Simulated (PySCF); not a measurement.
# GeH4 (SMILES [H][Ge]([H])([H])[H]): levels of theory compared

Wanted: a comparison of 6 runs (MP2/STO-6G, BCCD(T)/STO-6G, CCSDT(Q)/STO-6G, CCSDT/STO-6G, CCSD(T)/STO-6G, FCI/STO-6G) of GeH4. 

The results are computed with PySCF 2.14.0.

### 1 The structure to begin with

The species is GeH4 (5 atoms), meant as a singlet with charge 0. SMILES: `[H][Ge]([H])([H])[H]`. The Ge1–H2 distance was set to 3.261 Å, away from the relaxed value. At this shape the atoms don't form one bonded unit as the SMILES string has it.

Bond lengths: Ge1–H3 1.483 Å, Ge1–H4 1.482 Å, Ge1–H5 1.483 Å. Angles: H3–Ge1–H4 109.6°, H3–Ge1–H5 109.5°, H4–Ge1–H5 109.4°.

### 2 The energy at MP2/STO-6G (run 1)

calc.py reads:

```python
from pyscf import gto, mp

mol = gto.M(
    atom='''
Ge    -0.025534     0.042987    -3.361498
H      0.021694    -0.034299     2.800423
H      2.610218     0.061110    -4.312559
H     -1.362950     2.336189    -4.256094
H     -1.346471    -2.237364    -4.314600
''',
    basis='sto-6g',
    unit='bohr',
    max_memory=1860,
    verbose=3,
    charge=0,
)

mf = mol.RHF()
mf.conv_tol = 1e-10
mf.kernel()
if not mf.converged:
    mf = mf.newton().run(mf.mo_coeff, mf.mo_occ)

pt = mp.MP2(mf, frozen=9).run()
energy = pt.e_tot
print('E = %.10f Eh' % energy)
```

Command:

```console
$ OMP_NUM_THREADS=1 python calc.py
```

Log:

```text
converged SCF energy = -2066.30327089515
E(RMP2) = -2066.42652992847  E_corr = -0.123259033324251
E(SCS-RMP2) = -2066.44965310031  E_corr = -0.146382205161828
E = -2066.4265299285 Eh
```

Run time: 1.6 s. Hardware: 1 thread of AMD EPYC 7R43 (Zen 3), shared host; peak memory 0.11 GiB.

### 3 The energy at BCCD(T)/STO-6G (run 2)

job.py reads:

```python
from pyscf import gto, scf, cc
from pyscf.cc.bccd import bccd_kernel_

mol = gto.M(
    atom=[
    ('Ge', (-0.013512, 0.022748, -1.778828)),
    ('H', (0.011480, -0.018150, 1.481920)),
    ('H', (1.381268, 0.032338, -2.282108)),
    ('H', (-0.721242, 1.236258, -2.252228)),
    ('H', (-0.712522, -1.183962, -2.283188)),
],
    max_memory=1860,
    basis='sto-6g',
    verbose=3,
    charge=0,
)

mf = scf.RHF(mol)
mf.conv_tol = 1e-10
mf.kernel()
if not mf.converged:
    mf = mf.newton().run(mf.mo_coeff, mf.mo_occ)

mycc = cc.CCSD(mf, frozen=9).run()
mycc = bccd_kernel_(mycc, diis=True)
e_t = mycc.ccsd_t()
e_final = mycc.e_tot + e_t
print(f'total energy: {e_final:.8f} hartree')
```

Command:

```console
$ OMP_NUM_THREADS=1 python job.py
```

Log:

```text
converged SCF energy = -2066.30327089925
E(CCSD) = -2066.508660334494  E_corr = -0.2053894352452499
BCCD loop starts.

[... 23 lines left out ...]
CCSD converged
[... 24 lines left out ...]
CCSD converged
[... 20 lines left out ...]
CCSD converged
[... 3 lines left out ...]
******** <class 'pyscf.cc.ccsd.CCSD'> ********
CC2 = 0
CCSD nocc = 9, nmo = 13
frozen orbitals 9
max_cycle = 50
direct = 0
conv_tol = 1e-07
conv_tol_normt = 1e-05
diis_space = 6
diis_start_cycle = 0
diis_start_energy_diff = 1e+09
Init E_corr(CCSD) = -0.208735334189247
cycle = 1  E_corr(CCSD) = -0.208735499707546  dE = -1.655183e-07  norm(t1,t2) = 1.91723e-05
cycle = 2  E_corr(CCSD) = -0.208735580021876  dE = -8.031433e-08  norm(t1,t2) = 3.95306e-06
CCSD converged
E(CCSD) = -2066.508786987561  E_corr = -0.2087355800218762
BCC iter:    3  E:   -2066.508786987561  dE:   -2.696e-07  |t1|:    1.330e-06
CCSD(T) correction = -0.00338814286109005
total energy: -2066.51217513 hartree
```

Wall time 2.1 s (1 thread of AMD EPYC 7R43 (Zen 3), shared host); peak memory 0.1 GiB.

Runs 3 to 4 aren't shown in full; the table further down has their settings and results.

### 4 The energy at CCSD(T)/STO-6G (run 5)

calc.py reads:

```python
from pyscf import gto, cc

mol = gto.M(
    atom='''
Ge  -0.013512   0.022748  -1.778828
H    0.011480  -0.018150   1.481920
H    1.381268   0.032338  -2.282108
H   -0.721242   1.236258  -2.252228
H   -0.712522  -1.183962  -2.283188
''',
    max_memory=1860,
    basis='sto-6g',
    verbose=3,
)

calc0 = mol.RHF()
calc0.conv_tol = 1e-10
calc0.kernel()
if not calc0.converged:
    calc0 = calc0.newton().run(calc0.mo_coeff, calc0.mo_occ)

mycc = cc.CCSD(calc0, frozen=9)
mycc.kernel()
e_t = mycc.ccsd_t()
e_tot = mycc.e_tot + e_t
print('E(%s) = %.9f' % ('CCSD(T)', e_tot))
```

Command:

```console
$ OMP_NUM_THREADS=1 python calc.py
```

Log:

```text
converged SCF energy = -2066.30327089925
E(CCSD) = -2066.508660334494  E_corr = -0.2053894352452499
CCSD(T) correction = -0.00376284286833639
E(CCSD(T)) = -2066.512423177
```

Run time: 1.9 s. Hardware: 1 thread of AMD EPYC 7R43 (Zen 3), shared host; peak memory 0.11 GiB.

### 5 The energy at FCI/STO-6G (run 6)

calc.py reads:

```python
from pyscf import gto, scf, mcscf
from pyscf import fci

mol = gto.M(
    atom='''
Ge  -0.013512   0.022748  -1.778828
H    0.011480  -0.018150   1.481920
H    1.381268   0.032338  -2.282108
H   -0.721242   1.236258  -2.252228
H   -0.712522  -1.183962  -2.283188
''',
    max_memory=1860,
    spin=0,
    verbose=4,
    basis='sto-6g',
)

myscf = scf.RHF(mol)
myscf.conv_tol = 1e-10
myscf.kernel()
if not myscf.converged:
    myscf = myscf.newton().run(myscf.mo_coeff, myscf.mo_occ)

cas = mcscf.CASCI(myscf, myscf.mo_coeff.shape[-1] - 9, (mol.nelec[0] - 9, mol.nelec[1] - 9))  # full CI above the frozen core
cas.fcisolver = fci.direct_spin0.FCI(mol)  # even spin states alone
cas.kernel()
print('<S^2> = %.4f' % cas.fcisolver.spin_square(cas.ci, cas.ncas, cas.nelecas)[0])
energy = cas.e_tot
print('E(%s) = %.9f' % ('FCI', energy))
```

Command:

```console
$ OMP_NUM_THREADS=1 python calc.py
```

Log:

```text
PySCF version 2.14.0

[INPUT] num. atoms = 5
[INPUT] num. electrons = 36
[INPUT] charge = 0
[INPUT] spin (= nelec alpha-beta = 2S) = 0
[INPUT] symmetry False subgroup None
[INPUT] Mole.unit = angstrom
[INPUT] Symbol           X                Y                Z      unit          X                Y                Z       unit  Magmom
[INPUT]  1 Ge    -0.013512000000   0.022748000000  -1.778828000000 AA   -0.025533979395   0.042987489882  -3.361497742708 Bohr   0.0
[INPUT]  2 H      0.011480000000  -0.018150000000   1.481920000000 AA    0.021694055910  -0.034298529161   2.800422938515 Bohr   0.0
[INPUT]  3 H      1.381268000000   0.032338000000  -2.282108000000 AA    2.610218224626   0.061109963416  -4.312559106679 Bohr   0.0
[INPUT]  4 H     -0.721242000000   1.236258000000  -2.252228000000 AA   -1.362949849534   2.336189039303  -4.256094090077 Bohr   0.0
[INPUT]  5 H     -0.712522000000  -1.183962000000  -2.283188000000 AA   -1.346471437727  -2.237363921892  -4.314600010893 Bohr   0.0

nuclear repulsion = 40.506046607431
number of shells = 12
number of NR pGTOs = 132
number of NR cGTOs = 22
basis = sto-6g
ecp = {}

******** <class 'pyscf.scf.hf.RHF'> ********
method = RHF
initial guess = minao
damping factor = 0
level_shift factor = 0
DIIS = <class 'pyscf.scf.diis.CDIIS'>
diis_start_cycle = 1
diis_space = 8
diis_damp = 0
SCF conv_tol = 1e-10
SCF conv_tol_grad = None
SCF max_cycles = 50
direct_scf = True
direct_scf_tol = 1e-13
Set gradient conv threshold to 1e-05
Initial guess from minao.
init E= -2063.82973081743
  HOMO = -0.323679346455254  LUMO = -0.198051266506978  gap/eV = 3.41851
cycle= 1 E= -2066.02612071578  delta_E= -2.2  |g|= 0.494  |ddm|= 2.37
  HOMO = -0.205678809106561  LUMO = 0.0549092121537483  gap/eV = 7.09096
cycle= 2 E= -2066.15694484996  delta_E= -0.131  |g|= 0.283  |ddm|=  2.7
  HOMO = -0.115275567597568  LUMO = 0.0425900982051141  gap/eV = 4.29574
cycle= 3 E= -2066.30068305996  delta_E= -0.144  |g|= 0.0567  |ddm|= 1.49
  HOMO = -0.159435344720955  LUMO = 0.0690350321553438  gap/eV = 6.21700
cycle= 4 E= -2066.30298349302  delta_E= -0.0023  |g|= 0.0185  |ddm|= 0.105
  HOMO = -0.173696436169973  LUMO = 0.0750732420231632  gap/eV = 6.76937
cycle= 5 E= -2066.30326488421  delta_E= -0.000281  |g|= 0.0026  |ddm|= 0.0586
  HOMO = -0.17267538749794  LUMO = 0.0751352622561756  gap/eV = 6.74327
cycle= 6 E= -2066.30327076938  delta_E= -5.89e-06  |g|= 0.000373  |ddm|= 0.00854
  HOMO = -0.172392200007038  LUMO = 0.0747755838594041  gap/eV = 6.72578
cycle= 7 E= -2066.30327089062  delta_E= -1.21e-07  |g|= 0.0001  |ddm|= 0.000849
  HOMO = -0.17243453879813  LUMO = 0.0748001006274164  gap/eV = 6.72760
cycle= 8 E= -2066.30327089886  delta_E= -8.23e-09  |g|= 2.15e-05  |ddm|= 0.000239
  HOMO = -0.172446908993497  LUMO = 0.0747995902361873  gap/eV = 6.72792
cycle= 9 E= -2066.30327089922  delta_E= -3.62e-10  |g|= 6.04e-06  |ddm|= 7.87e-05
  HOMO = -0.17244567982415  LUMO = 0.0748006110567978  gap/eV = 6.72791
cycle= 10 E= -2066.30327089925  delta_E= -2.77e-11  |g|= 5.9e-07  |ddm|= 1.58e-05
  HOMO = -0.172445214991077  LUMO = 0.0748005650101974  gap/eV = 6.72790
Extra cycle  E= -2066.30327089925  delta_E= -9.09e-13  |g|= 5.4e-07  |ddm|= 3.21e-06
converged SCF energy = -2066.30327089925

******** <class 'pyscf.mcscf.casci.CASCI'> ********
CAS (9e+9e, 13o), ncore = 9, nvir = 0
natorb = False
canonicalization = True
sorting_mo_energy = False
******** <class 'pyscf.fci.direct_spin0.FCISolver'> ********
max. cycles = 100
conv_tol = 1e-10
davidson only = False
linear dependence = 1e-14
level shift = 0.001
max iter space = 12
nroots = 1
pspace_size = 400
spin = None
Density matrix diagonal elements [1.99317118 1.99732442 1.99732334 1.99984413 1.99984454 1.98786967
 1.9736017  1.97356731 1.26521169 0.73770309 0.02353072 0.02347184
 0.02753638]
CASCI converged
CASCI E = -2066.51210641978  E(CI) = -111.673659512673  S^2 = 0.0000000
<S^2> = 0.0000
E(FCI) = -2066.512106420
```

It took 7.5 s on 1 thread of AMD EPYC 7R43 (Zen 3), shared host; peak memory 0.23 GiB.

### 6 The series

| run | level | energy (Eh) | dipole moment (D) of the reference | HOMO energy (eV) | LUMO energy (eV) | wall time |
| --- | --- | --- | --- | --- | --- | --- |
| 1 | MP2/STO-6G | -2066.426530 | 1.42 | -4.69 | 2.04 | 1.6 s |
| 2 | BCCD(T)/STO-6G | -2066.512175 | – | – | – | 2.1 s |
| 3 | CCSDT(Q)/STO-6G | -2066.512103 | 1.42 | -4.69 | 2.04 | 6.3 s |
| 4 | CCSDT/STO-6G | -2066.512122 | 1.42 | -4.69 | 2.04 | 3.3 s |
| 5 | CCSD(T)/STO-6G | -2066.512423 | 1.42 | -4.69 | 2.04 | 1.9 s |
| 6 | FCI/STO-6G | -2066.512106 | 1.42 | -4.69 | 2.04 | 7.5 s |

### 7 Results

```
                                          quantity           value
                               run 6: total energy  -2066.51211 Eh
       run 6: dipole moment (Hartree–Fock density)          1.42 D
        run 6: HOMO energy (Hartree–Fock orbitals)        -4.69 eV
        run 6: LUMO energy (Hartree–Fock orbitals)         2.04 eV
      run 6: HOMO–LUMO gap (Hartree–Fock orbitals)         6.73 eV
run 6: correlation energy (9 core orbitals frozen)      -208.8 mEh
```

In words: Against full CI in this basis: MP2 +85.6 mEh; BCCD(T) -0.1 mEh; CCSDT(Q) +0.0 mEh; CCSDT -0.0 mEh; CCSD(T) -0.3 mEh. In runs 3, 4, 5 the T1 diagnostic is large, so a single reference may not serve. In runs 1, 2, 3, 4, 5, 6 the basis is minimal, so dipoles, gaps and forces are rough. All runs together took 23 s, the longest 7.5 s.
